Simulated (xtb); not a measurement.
# doublet [AlSiH3F2]−: a chain of runs

Aim: a structure relaxation (doublet [AlSiH3F2]−, GFN0-xTB), then the harmonic vibrations (doublet [AlSiH3F2]−, GFN0-xTB) of AlF2H3Si. 

The calculation is run with xtb 6.7.1.

5 further runs of the same task are left out: 5 set aside as unsound or not needed.

**1. Starting point**

[AlSiH3F2]−: 7 atoms, total charge -1, spin state doublet. SMILES of the parent species: `F[SiH](F)[AlH2]`. Geometry: a rough force-field guess. That shape belongs to the parent species and isn't relaxed for this state. The run starts from this shape.

Bond lengths: F1–Si2 1.694 Å, Si2–F3 1.686 Å, Si2–Al4 2.322 Å, Si2–H5 1.469 Å, Al4–H6 1.627 Å, Al4–H7 1.606 Å. Angles: F1–Si2–F3 108.3°, F1–Si2–Al4 113.2°, F3–Si2–Al4 108.6°, F1–Si2–H5 109.0°, F3–Si2–H5 109.8°, Al4–Si2–H5 108.0°, Si2–Al4–H6 121.4°, Si2–Al4–H7 120.5°, H6–Al4–H7 117.8°.

**2. A geometry optimisation at GFN0-xTB (run 1)**

File xtb.inp:

```
$chrg -1
$spin 1
$end
```

File coord:

```
$coord
     -0.026267193132     -2.755598634929      3.270549003890  f
      1.223219720470     -1.260069379900      0.730379147168  si
      1.852687492583     -3.441380245556     -1.505544803489  f
     -1.454711170737      1.766515981300     -0.980767858681  al
      3.570637512480      0.007936849723      1.494584391967  h
     -2.561901707155      4.074060552081      0.724520996182  h
     -2.487635470457      1.479844528194     -3.820270333543  h
$end
```

Run with:

```bash
xtb -o vtight --input xtb.inp --gfn 0 -- coord > out.txt
```

What it wrote:

```text
* xtb version 6.7.1
[...]
          :  # basis functions                  34          :
[...]
          :  # electrons                        25          :
[...]
 Zeroth order Hamiltonian       ...        0 min,  0.000 sec ( 16.200%)
[...]
   *** GEOMETRY OPTIMIZATION CONVERGED AFTER 93 ITERATIONS ***
[...]
         ::                     SUMMARY                     ::
         :::::::::::::::::::::::::::::::::::::::::::::::::::::
         :: total energy             -14.053674696467 Eh    ::
         :: gradient norm              0.000024126626 Eh/a0 ::
         :: HOMO-LUMO gap              2.252838070780 eV    ::
         ::.................................................::
         :: H0 energy                -12.877157775127 Eh    ::
         :: repulsion energy           0.045478057737 Eh    ::
         :: electrostat energy        -1.220375217254 Eh    ::
         :: -> Gsolv                   0.000000000000 Eh    ::
         ::    -> Gsasa                0.000000000000 Eh    ::
         ::    -> Gshift               0.000000000000 Eh    ::
         :: dispersion energy         -0.001619761823 Eh    ::
         :: short-range corr.          0.000000000000 Eh    ::
         :: add. restraining           0.000000000000 Eh    ::
         :: total charge              -1.000000000000 e     ::
         :::::::::::::::::::::::::::::::::::::::::::::::::::::
[...]
        13        1.0000           -0.3399876              -9.2515 (HOMO)
        14                         -0.2571973              -6.9987 (LUMO)
[...]
     #   Z          covCN         q      C6AA      α(0)
     1   9          0.703    -0.386    13.399     4.218
     2  14          3.220     0.387   173.216    26.626
     3   9          0.703    -0.394    13.502     4.234
     4  13          2.552     0.138   146.631    23.694
     5   1          0.915    -0.239    14.265     5.908
     6   1          0.828    -0.252    15.931     6.261
     7   1          0.825    -0.254    16.137     6.302
[...]
     #   Z sym  total        # sym  WBO       # sym  WBO       # sym  WBO
 ---------------------------------------------------------------------------
     1   9      0.972 --     2      0.925
     2  14      3.806 --     4      1.089     1      0.925     3      0.916
                             5      0.826
     3   9      0.955 --     2      0.916
     4  13      2.909 --     2      1.089     6      0.846     7      0.843
     5   1      0.939 --     2      0.826
     6   1      0.867 --     4      0.846
     7   1      0.863 --     4      0.843
 ---------------------------------------------------------------------------
[...]
          | TOTAL ENERGY              -14.053674696467 Eh   |
          | GRADIENT NORM               0.000024126626 Eh/α |
          | HOMO-LUMO GAP               2.252838070780 eV   |
           -------------------------------------------------
[...]
```

Standard error:

```text
normal termination of xtb
```

It took 0.23 s on 1 thread of Arm Neoverse N1, shared host.

The path in brief:

| step | energy from the first frame kept (eV) |
| --- | --- |
| 0 | 0.0000 |
| 4 | -1.3342 |
| 8 | -1.4268 |
| 12 | -1.4290 |
| 16 | -1.4323 |
| 20 | -1.4415 |
| 24 | -1.4435 |
| 28 | -1.4451 |
| 32 | -1.4464 |
| 36 | -1.4475 |
| 40 | -1.4487 |
| 44 | -1.4495 |
| 48 | -1.4496 |
| 52 | -1.4498 |
| 56 | -1.4498 |
| 60 | -1.4499 |
| 64 | -1.4500 |
| 68 | -1.4500 |
| 72 | -1.4500 |
| 76 | -1.4501 |
| 80 | -1.4501 |
| 84 | -1.4501 |
| 88 | -1.4501 |
| 92 | -1.4501 |

After the run. Bond lengths: F1–Si2 1.687 Å, Si2–F3 1.688 Å, Si2–Al4 2.421 Å, Si2–H5 1.475 Å, Al4–H6 1.673 Å, Al4–H7 1.677 Å. Angles: F1–Si2–F3 87.8°, F1–Si2–Al4 132.7°, F3–Si2–Al4 122.0°, F1–Si2–H5 96.4°, F3–Si2–H5 96.8°, Al4–Si2–H5 113.3°, Si2–Al4–H6 96.5°, Si2–Al4–H7 103.2°, H6–Al4–H7 90.5°.

**3. Anion: vibrational wavenumbers at GFN0-xTB (run 2)**

File coord:

```
$coord
     -0.189955270047     -3.450904465224      2.186110770012  f
      0.995205366273     -1.093414432970      0.396823588910  si
      3.055913910655     -3.210739172045     -0.805779219540  f
     -0.973945947371      2.117173560986     -2.201436448883  al
      2.694843940023     -0.048981701150      2.343751723328  h
     -1.422453545790      4.224860696826      0.111890683839  h
     -4.043579269690      1.333315164491     -2.117891656913  h
$end
```

Run with:

```bash
xtb --gfn 0 --hess -c -1 --uhf 1 --parallel 1 -- coord > xtb.out
```

What it wrote:

```text
* xtb version 6.7.1
[...]
          :  # basis functions                  34          :
[...]
          :  # electrons                        25          :
[...]
 Zeroth order Hamiltonian       ...        0 min,  0.000 sec ( 14.350%)
[...]
         ::                     SUMMARY                     ::
         :::::::::::::::::::::::::::::::::::::::::::::::::::::
         :: total energy             -14.053674696357 Eh    ::
         :: gradient norm              0.000024190500 Eh/a0 ::
         :: HOMO-LUMO gap              2.252853518534 eV    ::
         ::.................................................::
         :: H0 energy                -12.877158221504 Eh    ::
         :: repulsion energy           0.045478512073 Eh    ::
         :: electrostat energy        -1.220375225180 Eh    ::
         :: -> Gsolv                   0.000000000000 Eh    ::
         ::    -> Gsasa                0.000000000000 Eh    ::
         ::    -> Gshift               0.000000000000 Eh    ::
         :: dispersion energy         -0.001619761746 Eh    ::
         :: short-range corr.          0.000000000000 Eh    ::
         :: add. restraining           0.000000000000 Eh    ::
         :: total charge              -1.000000000000 e     ::
         :::::::::::::::::::::::::::::::::::::::::::::::::::::
[...]
        13        1.0000           -0.3399877              -9.2515 (HOMO)
        14                         -0.2571969              -6.9987 (LUMO)
[...]
     #   Z          covCN         q      C6AA      α(0)
     1   9          0.703    -0.386    13.399     4.218
     2  14          3.220     0.387   173.216    26.626
     3   9          0.703    -0.394    13.502     4.234
     4  13          2.552     0.138   146.631    23.694
     5   1          0.915    -0.239    14.265     5.908
     6   1          0.828    -0.252    15.931     6.261
     7   1          0.825    -0.254    16.137     6.302
[...]
     #   Z sym  total        # sym  WBO       # sym  WBO       # sym  WBO
 ---------------------------------------------------------------------------
     1   9      0.972 --     2      0.925
     2  14      3.806 --     4      1.089     1      0.925     3      0.916
                             5      0.826
     3   9      0.955 --     2      0.916
     4  13      2.909 --     2      1.089     6      0.846     7      0.843
     5   1      0.939 --     2      0.826
     6   1      0.867 --     4      0.846
     7   1      0.863 --     4      0.843
 ---------------------------------------------------------------------------
[...]
 projected vibrational frequencies (cm⁻¹)
eigval :       -0.00    -0.00    -0.00    -0.00     0.00     0.00
eigval :       41.64   113.94   133.20   210.01   334.57   429.22
eigval :      469.99   515.11   545.82   580.19   620.98   869.30
eigval :     1275.78  1293.09  1877.31
 reduced masses (amu)
    1:      6.56    2:     11.95    3:     10.03    4:      8.08    5:     13.43    6:     13.07
    7:      1.14    8:      8.46    9:      6.52   10:     16.66   11:      6.48   12:      1.16
   13:      1.57   14:      2.31   15:      2.08   16:      1.42   17:      1.86   18:      1.07
[...]
         ::                  THERMODYNAMIC                  ::
         :::::::::::::::::::::::::::::::::::::::::::::::::::::
         :: total free energy         -14.063942143669 Eh   ::
         ::.................................................::
         :: total energy              -14.053674696357 Eh   ::
         :: zero point energy           0.021210045097 Eh   ::
         :: G(RRHO) w/o ZPVE           -0.031477492409 Eh   ::
         :: G(RRHO) contrib.           -0.010267447312 Eh   ::
         :::::::::::::::::::::::::::::::::::::::::::::::::::::
[...]
          | TOTAL ENERGY              -14.053674696357 Eh   |
          | TOTAL ENTHALPY            -14.024189982183 Eh   |
          | TOTAL FREE ENERGY         -14.063942143669 Eh   |
          | GRADIENT NORM               0.000024190500 Eh/α |
[...]
```

Standard error:

```text
normal termination of xtb
```

It also wrote vibspectrum:

```text
$vibrational spectrum
#  mode     symmetry     wave number   IR intensity    selection rules
#                         cm**(-1)      (km*mol⁻¹)        IR
     1                      -0.00         0.00000          -
     2                      -0.00         0.00000          -
     3                      -0.00         0.00000          -
     4                      -0.00         0.00000          -
     5                       0.00         0.00000          -
     6                       0.00         0.00000          -
     7        a             41.64        45.46378         YES
     8        a            113.94         9.78568         YES
     9        a            133.20         8.04039         YES
    10        a            210.01         1.16106         YES
    11        a            334.57         0.67932         YES
    12        a            429.22        10.47093         YES
    13        a            469.99        78.58678         YES
    14        a            515.11        30.45370         YES
    15        a            545.82        39.62131         YES
    16        a            580.19        12.52279         YES
    17        a            620.98         1.76035         YES
    18        a            869.30        44.73395         YES
    19        a           1275.78        51.79789         YES
    20        a           1293.09        43.27033         YES
    21        a           1877.31        21.84250         YES
$end
```

Run time: 0.12 s. Hardware: 1 thread of Arm Neoverse N1, shared host.

**4. Summary of results**

| quantity | value |
| --- | --- |
| run 1, GFN0-xTB: total energy at the end | -14.05367 Eh |
| run 1, GFN0-xTB: HOMO energy (partly filled) | -9.25 eV |
| run 1, GFN0-xTB: LUMO energy | -7.00 eV |
| run 1, GFN0-xTB: dispersion energy | -4.25 kJ/mol |
| run 1, GFN0-xTB: mean polarisability (D4 model) | 77.2 bohr³ |
| anion: total energy | -14.05367 Eh |
| anion: HOMO energy (partly filled) | -9.25 eV |
| anion: LUMO energy | -7.00 eV |
| anion: dispersion energy | -4.25 kJ/mol |
| anion: mean polarisability (D4 model) | 77.2 bohr³ |
| anion: lowest harmonic wavenumber | 42 cm⁻¹ |
| anion: highest harmonic wavenumber | 1877 cm⁻¹ |
| anion: zero-point energy | 55.7 kJ/mol |

**Reading.** The optimisation (run 1, GFN0-xTB) took 93 steps and changed the energy by -1.450 eV. All 15 modes (anion) are real, so the shape is a minimum at this level.
